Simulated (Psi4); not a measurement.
# HF/def2-SVPD run of GeH4S (Ge(SH)H3)

What is the vertical electron affinity of GeH4S (Ge(SH)H3) at HF/def2-SVPD? 

The calculation is run with Psi4 1.11.

1 further run of the same task is left out (set aside as unsound or not needed).

### Step 1. Starting point

GeH4S: 6 atoms, total charge 0, spin state singlet. As SMILES, `[H][Ge]([H])([H])[SH]`. Geometry: a GFN2-xTB relaxation, a rough one for these elements and not checked as a minimum.

Bond lengths: Ge1–S2 2.194 Å, S2–H3 1.327 Å, Ge1–H4 1.492 Å, Ge1–H5 1.501 Å, Ge1–H6 1.501 Å. Angles: Ge1–S2–H3 94.3°, S2–Ge1–H4 107.2°, S2–Ge1–H5 110.9°, S2–Ge1–H6 110.5°, H4–Ge1–H5 109.9°, H4–Ge1–H6 109.6°, H5–Ge1–H6 108.7°.

### Step 2. Energy and forces at HF/def2-SVPD

calc.py reads:

```python
import psi4

psi4.set_memory('1600 MB')
psi4.set_num_threads(1)
psi4.core.set_output_file('output.dat', False)

mol = psi4.geometry("""
Ge     0.38004282    -0.02037125    -0.95066452
S      0.49216027     0.04062911     3.19393951
H     -2.00195696     0.10195072     3.45075329
H      3.05001797    -0.04404952    -1.85641025
H     -0.96077456     2.26600839    -1.96215933
H     -0.95950844    -2.34418636    -1.87545869
units bohr
symmetry c1
""")

options = {'basis': 'def2-SVPD', 'reference': 'rhf', 'puream': True, 'e_convergence': 1e-09, 'd_convergence': 1e-08, 'scf_type': 'pk'}
psi4.set_options(options)

e_tot, wfn = psi4.gradient("hf", return_wfn=True)
print('gradient / Eh bohr^-1')
print(e_tot.np.round(6))
print(f'energy = {wfn.energy():.10f} Eh')
```

The run is started by

```bash
$ python calc.py
```

output.dat:

```text
[...]
  Running in c1 symmetry.
[...]
  Nuclear repulsion =  179.626303445736170
[...]
  Multiplicity = 1
[...]
  Nalpha       = 26
  Nbeta        = 26
[...]
    Number of basis functions: 97
[...]
   @RHF iter   1: -2473.73645614768702   -2.85930e+00   2.20673e-02 DIIS/ADIIS
[...]
   @RHF iter  11: -2474.85737087438702   -2.41016e-11   7.64188e-09 DIIS
[...]
    Orbital Energies [Eh]
    ---------------------
    Doubly Occupied:
       1A   -405.218389     2A    -91.925530     3A    -52.144770
       4A    -46.246468     5A    -46.245784     6A    -46.245713
       7A     -8.959202     8A     -7.201414     9A     -6.646972
      10A     -6.646170    11A     -6.643975    12A     -5.180923
      13A     -5.178839    14A     -5.178429    15A     -1.655171
      16A     -1.653819    17A     -1.653573    18A     -1.649074
      19A     -1.648851    20A     -0.971584    21A     -0.732710
      22A     -0.557395    23A     -0.498145    24A     -0.484933
      25A     -0.443914    26A     -0.375087
[...]
  @RHF Final Energy: -2474.85737087438702
   => Energetics <=
    Nuclear Repulsion Energy =            179.6263034457361698
    One-Electron Energy =               -3804.9936831675031499
    Two-Electron Energy =                1150.5100088473800497
    Total Energy =                      -2474.8573708743870156
[...]
 Multipole Moments:
 ------------------------------------------------------------------------------------
     Multipole            Electronic (a.u.)      Nuclear  (a.u.)        Total (a.u.)
 ------------------------------------------------------------------------------------
 L = 1.  Multiply by 2.5417464519 to convert [e a0] to [Debye]
 Dipole X            :          0.8360543           -1.1536466           -0.3175923
 Dipole Y            :         -0.0809471            0.0854362            0.0044891
 Dipole Z            :         -4.8840003            4.4447743           -0.4392260
 Magnitude           :                                                    0.5420373
[...]
  -Total Gradient:
     Atom            X                  Y                   Z
    ------   -----------------  -----------------  -----------------
       1        0.002265189625     0.000662091574     0.008677497224
       2       -0.004569741534    -0.000449273288    -0.014070608869
       3        0.005419598385    -0.000110862280    -0.003320756732
       4       -0.014926162328    -0.000061793843     0.003080153862
       5        0.005818612311    -0.010429327445     0.002836430552
       6        0.005992503542     0.010389165282     0.002797283988
[...]
```

The script printed:

```text
gradient / Eh bohr^-1
[[ 2.2650e-03  6.6200e-04  8.6770e-03]
 [-4.5700e-03 -4.4900e-04 -1.4071e-02]
 [ 5.4200e-03 -1.1100e-04 -3.3210e-03]
 [-1.4926e-02 -6.2000e-05  3.0800e-03]
 [ 5.8190e-03 -1.0429e-02  2.8360e-03]
 [ 5.9930e-03  1.0389e-02  2.7970e-03]]
energy = -2474.8573708744 Eh
```

Run time: 5.1 s. Hardware: 1 thread of Intel Xeon 6975P-C (Granite Rapids), shared host; peak memory 0.37 GiB.

### Step 3. The doublet anion: a single-point energy at UHF/def2-SVPD

geh4s.json reads:

```json
{
 "schema_name": "qcschema_input",
 "schema_version": 1,
 "molecule": {
  "schema_name": "qcschema_molecule",
  "schema_version": 2,
  "symbols": ["Ge", "S", "H", "H", "H", "H"],
  "geometry": [0.38004282, -0.02037125, -0.95066452, 0.49216027, 0.04062911, 3.19393951, -2.00195696, 0.10195072, 3.45075329, 3.05001797, -0.04404952, -1.85641025, -0.96077456, 2.26600839, -1.96215933, -0.95950844, -2.34418636, -1.87545869],
  "molecular_charge": -1,
  "molecular_multiplicity": 2,
  "fix_symmetry": "c1"
 },
 "driver": "energy",
 "model": {
  "method": "hf",
  "basis": "def2-SVPD"
 },
 "keywords": {
  "reference": "uhf",
  "puream": true,
  "e_convergence": 1e-09,
  "d_convergence": 1e-08,
  "scf_type": "pk",
  "maxiter": 200,
  "scf_properties": ["LOWDIN_CHARGES", "QUADRUPOLE", "WIBERG_LOWDIN_INDICES"]
 }
}
```

The run is started by

```bash
$ psi4 --qcschema geh4s.json -n 1 --memory 1600MB
```

stdout:

```text
[...]
  Running in c1 symmetry.
[...]
  Nuclear repulsion =  179.626303445736170
[...]
  Multiplicity = 2
[...]
  Nalpha       = 27
  Nbeta        = 26
[...]
    Number of basis functions: 97
[...]
   @UHF iter   1: -2473.44053214441237   -2.56337e+00   2.27748e-02 DIIS/ADIIS
[...]
   @UHF iter  22: -2474.78917657592638   -6.82121e-12   4.28142e-09 DIIS
[...]
   @S^2 Observed:                7.519138922E-01
[...]
    Orbital Energies [Eh]
    ---------------------
    Alpha Occupied:
       1A   -405.046755     2A    -91.779484     3A    -51.974114
       4A    -46.075359     5A    -46.074198     6A    -46.074124
       7A     -8.813632     8A     -7.031918     9A     -6.502048
      10A     -6.500768    11A     -6.498553    12A     -5.010261
      13A     -5.007495    14A     -5.007091    15A     -1.485187
      16A     -1.482453    17A     -1.482194    18A     -1.477491
      19A     -1.477370    20A     -0.829315    21A     -0.574585
      22A     -0.413444    23A     -0.333872    24A     -0.321889
      25A     -0.299345    26A     -0.231340    27A      0.063458
    Alpha Virtual:
[...]
  @UHF Final Energy: -2474.78917657592638
   => Energetics <=
    Nuclear Repulsion Energy =            179.6263034457361698
    One-Electron Energy =               -3813.3237713745597830
    Two-Electron Energy =                1158.9082913528973222
    Total Energy =                      -2474.7891765759263762
  UHF NO Occupations:
  HONO-2 :   25  A 1.9998309
  HONO-1 :   26  A 1.9994824
[...]
 Multipole Moments:
 ------------------------------------------------------------------------------------
     Multipole            Electronic (a.u.)      Nuclear  (a.u.)        Total (a.u.)
 ------------------------------------------------------------------------------------
 L = 1.  Multiply by 2.5417464519 to convert [e a0] to [Debye]
 Dipole X            :          0.9500741           -1.1536466           -0.2035725
 Dipole Y            :         -0.0360484            0.0854362            0.0493878
 Dipole Z            :         -1.7468686            4.4447743            2.6979057
 Magnitude           :                                                    2.7060259
 L = 2.  Multiply by 1.3450342976 to convert [e a0^2] to [Debye ang]
 Quadrupole XX       :        -52.2419287           16.6147096          -35.6272190
 Quadrupole XY       :          0.1159649           -0.1878694           -0.0719045
[...]
```

The result, in JSON:

```text
{
 "driver": "energy",
 "model": {
  "method": "hf",
  "basis": "def2-SVPD"
 },
 "success": true,
 "return_result": -2474.7891765759264,
 "properties": {
  "calcinfo_nbasis": 97,
  "calcinfo_nmo": 97,
  "calcinfo_nalpha": 27,
  "calcinfo_nbeta": 26,
  "calcinfo_natom": 6,
  "nuclear_repulsion_energy": 179.62630344573617,
  "return_energy": -2474.7891765759264,
  "scf_one_electron_energy": -3813.32377137456,
  "scf_two_electron_energy": 1158.9082913528973,
  "scf_dipole_moment": [-0.20357249591479099, 0.04938782689829544, 2.697905693496047],
  "scf_total_energy": -2474.7891765759264,
  "scf_iterations": 22
 }
}
```

Wall time 3.6 s (1 thread of Intel Xeon 6975P-C (Granite Rapids), shared host); peak memory 0.37 GiB.

### Step 4. What came out

At HF/def2-SVPD:

```
                                         quantity           value
                      singlet GeH4S: total energy  -2474.85737 Eh
                     singlet GeH4S: dipole moment          1.38 D
                       singlet GeH4S: HOMO energy       -10.21 eV
                       singlet GeH4S: LUMO energy         1.96 eV
                     singlet GeH4S: HOMO–LUMO gap        12.16 eV
          singlet GeH4S: largest force on an atom      0.784 eV/Å
                      doublet anion: total energy  -2474.78918 Eh
doublet anion: HOMO energy (highest over α and β)         1.73 eV
 doublet anion: LUMO energy (lowest over α and β)         5.14 eV
                              doublet anion: ⟨S²⟩           0.752
vertical electron affinity (to the doublet anion)       -1.856 eV
```

The anion lies 1.86 eV (179 kJ/mol) above the neutral: the electron isn't bound at this level, and such a value depends on the basis. Hartree–Fock misses the correlation that binds many anions. The largest force (singlet GeH4S) is 0.78 eV/Å: the shape isn't a stationary point for this species at this level. The HOMO (doublet anion) lies at positive energy, 1.73 eV: the electron is unbound at this level or held by a compact basis; values depend on the basis.
